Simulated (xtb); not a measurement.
# AlBrF2 (SMILES [F][Al]([F])[Br]): GFN2-xTB

Aim: the energy change on altering one bond length of AlBrF2 at GFN2-xTB, from 2 runs. 

The calculation is run with xtb 6.7.1.

10 further runs of the same task are left out: 10 set aside as unsound or not needed.

## Step 1: The structure to begin with

The species is AlBrF2 (4 atoms), meant as a singlet with charge 0. As SMILES, `[F][Al]([F])[Br]`. The coordinates come from a PBE0-D4/def2-TZVP relaxation.

Bond lengths: F1–Al2 1.631 Å, Al2–F3 1.631 Å, Al2–Br4 2.216 Å. Angles: F1–Al2–F3 118.9°, F1–Al2–Br4 120.6°, F3–Al2–Br4 120.6°.

## Step 2: Energy and gradient at GFN2-xTB

geom.xyz reads:

```xyz
4

F      1.10570     0.60550     1.15040
Al     0.10790    -0.09140     0.06390
F      0.22830    -1.69680    -0.20040
Br    -1.38630     1.12230    -1.03410
```

Command:

```bash
$ xtb geom.xyz --grad --gfn 2 --json > run.log
```

What it wrote:

```text
* xtb version 6.7.1
[...]
          :  # basis functions                  28          :
[...]
          :  # electrons                        24          :
[...]
          :  Hamiltonian                  GFN2-xTB          :
[...]
          :  net charge                          0          :
          :  unpaired electrons                  0          :
[...]
   *** convergence criteria satisfied after 14 iterations ***
[...]
         ::                     SUMMARY                     ::
         :::::::::::::::::::::::::::::::::::::::::::::::::::::
         :: total energy             -14.850514219856 Eh    ::
         :: gradient norm              0.006018197513 Eh/a0 ::
         :: HOMO-LUMO gap              4.341587447247 eV    ::
         ::.................................................::
         :: SCC energy               -14.896185496181 Eh    ::
         :: -> isotropic ES            0.066726620826 Eh    ::
         :: -> anisotropic ES          0.000035918351 Eh    ::
         :: -> anisotropic XC         -0.014197532051 Eh    ::
         :: -> dispersion             -0.001989284059 Eh    ::
         :: repulsion energy           0.045671276324 Eh    ::
         :: add. restraining           0.000000000000 Eh    ::
         :: total charge              -0.000000000000 e     ::
         :::::::::::::::::::::::::::::::::::::::::::::::::::::
[...]
        12        2.0000           -0.4697268             -12.7819 (HOMO)
        13                         -0.3101764              -8.4403 (LUMO)
[...]
     #   Z          covCN         q      C6AA      α(0)
     1   9 F        0.672    -0.235    11.617     4.024
     2  13 Al       2.138     0.549   138.554    27.275
     3   9 F        0.672    -0.235    11.617     4.024
     4  35 Br       0.794    -0.080   186.819    22.037
[...]
     #   Z sym  total        # sym  WBO       # sym  WBO       # sym  WBO
 ---------------------------------------------------------------------------
     1   9 F    1.340 --     2 Al   1.249
     2  13 Al   3.836 --     4 Br   1.339     3 F    1.249     1 F    1.249
     3   9 F    1.340 --     2 Al   1.249
     4  35 Br   1.459 --     2 Al   1.339
 ---------------------------------------------------------------------------
[...]
molecular dipole:
                 x           y           z       tot (Debye)
 q only:       -0.270       0.219      -0.199
   full:        0.401      -0.326       0.294       1.512
molecular quadrupole (traceless):
[...]
          | TOTAL ENERGY              -14.850514219856 Eh   |
          | GRADIENT NORM               0.006018197513 Eh/α |
          | HOMO-LUMO GAP               4.341587447247 eV   |
           -------------------------------------------------
[...]
```

Standard error:

```text
normal termination of xtb
```

Wall time 0.064 s (1 thread of Intel Xeon Platinum 8259CL at 2.50GHz (Skylake/Cascade Lake), shared host).

## Step 3: The distorted shape

xtb.inp reads:

```
$chrg 0
$spin 0
$end
```

struc.xyz reads:

```xyz
4
AlBrF2
F      1.405018     0.814555     1.476326
Al     0.107900    -0.091400     0.063900
F      0.228300    -1.696800    -0.200400
Br    -1.386300     1.122300    -1.034100
```

Command:

```bash
$ xtb struc.xyz -I xtb.inp --json --grad | tee run.log
```

What it wrote:

```text
* xtb version 6.7.1
[...]
          :  # basis functions                  28          :
[...]
          :  # electrons                        24          :
[...]
          :  Hamiltonian                  GFN2-xTB          :
[...]
          :  net charge                          0          :
          :  unpaired electrons                  0          :
[...]
   *** convergence criteria satisfied after 15 iterations ***
[...]
         ::                     SUMMARY                     ::
         :::::::::::::::::::::::::::::::::::::::::::::::::::::
         :: total energy             -14.802160927931 Eh    ::
         :: gradient norm              0.098746808923 Eh/a0 ::
         :: HOMO-LUMO gap              3.481408378728 eV    ::
         ::.................................................::
         :: SCC energy               -14.832811348839 Eh    ::
         :: -> isotropic ES            0.072958713972 Eh    ::
         :: -> anisotropic ES          0.000884413453 Eh    ::
         :: -> anisotropic XC         -0.014563744402 Eh    ::
         :: -> dispersion             -0.001989976090 Eh    ::
         :: repulsion energy           0.030650420908 Eh    ::
         :: add. restraining           0.000000000000 Eh    ::
         :: total charge               0.000000000000 e     ::
         :::::::::::::::::::::::::::::::::::::::::::::::::::::
[...]
        12        2.0000           -0.4775794             -12.9956 (HOMO)
        13                         -0.3496400              -9.5142 (LUMO)
[...]
     #   Z          covCN         q      C6AA      α(0)
     1   9 F        0.577    -0.331    12.744     4.209
     2  13 Al       2.043     0.581   157.236    29.926
     3   9 F        0.672    -0.215    11.415     3.988
     4  35 Br       0.794    -0.034   185.554    21.962
[...]
     #   Z sym  total        # sym  WBO       # sym  WBO       # sym  WBO
 ---------------------------------------------------------------------------
     1   9 F    1.157 --     2 Al   1.043
     2  13 Al   3.693 --     4 Br   1.372     3 F    1.278     1 F    1.043
     3   9 F    1.373 --     2 Al   1.278
     4  35 Br   1.514 --     2 Al   1.372
 ---------------------------------------------------------------------------
[...]
molecular dipole:
                 x           y           z       tot (Debye)
 q only:       -0.764       0.007      -0.706
   full:       -0.116      -0.525      -0.231       1.488
molecular quadrupole (traceless):
[...]
          | TOTAL ENERGY              -14.802160927931 Eh   |
          | GRADIENT NORM               0.098746808923 Eh/α |
          | HOMO-LUMO GAP               3.481408378728 eV   |
           -------------------------------------------------
[...]
```

Standard error:

```text
normal termination of xtb
```

It took 0.073 s on 1 thread of Intel Xeon Platinum 8259CL at 2.50GHz (Skylake/Cascade Lake), shared host.

## Step 4: Results

Level: GFN2-xTB.

| quantity | value |
| --- | --- |
| first shape: total energy | -14.85051 Eh |
| first shape: dipole moment | 1.51 D |
| first shape: HOMO energy | -12.78 eV |
| first shape: LUMO energy | -8.44 eV |
| first shape: HOMO–LUMO gap | 4.34 eV |
| first shape: dispersion energy | -5.22 kJ/mol |
| first shape: largest force on an atom | 0.176 eV/Å |
| first shape: mean polarisability (D4 model) | 57.4 bohr³ |
| distorted shape: total energy | -14.80216 Eh |
| distorted shape: dipole moment | 1.49 D |
| distorted shape: HOMO energy | -13.00 eV |
| distorted shape: LUMO energy | -9.51 eV |
| distorted shape: HOMO–LUMO gap | 3.48 eV |
| distorted shape: dispersion energy | -5.22 kJ/mol |
| distorted shape: largest force on an atom | 3.641 eV/Å |
| distorted shape: mean polarisability (D4 model) | 60.1 bohr³ |
| energy change with the F1–Al2 bond stretched from 1.631 to 2.121 Å | 1.316 eV |

**Reading.** With the F1–Al2 bond stretched from 1.631 to 2.121 Å the energy rises by 1.32 eV (127 kJ/mol). The first shape isn't relaxed at this level, so the change isn't measured from a minimum. Mulliken charges (distorted shape) run from -0.33 on F1 to +0.58 on Al2.
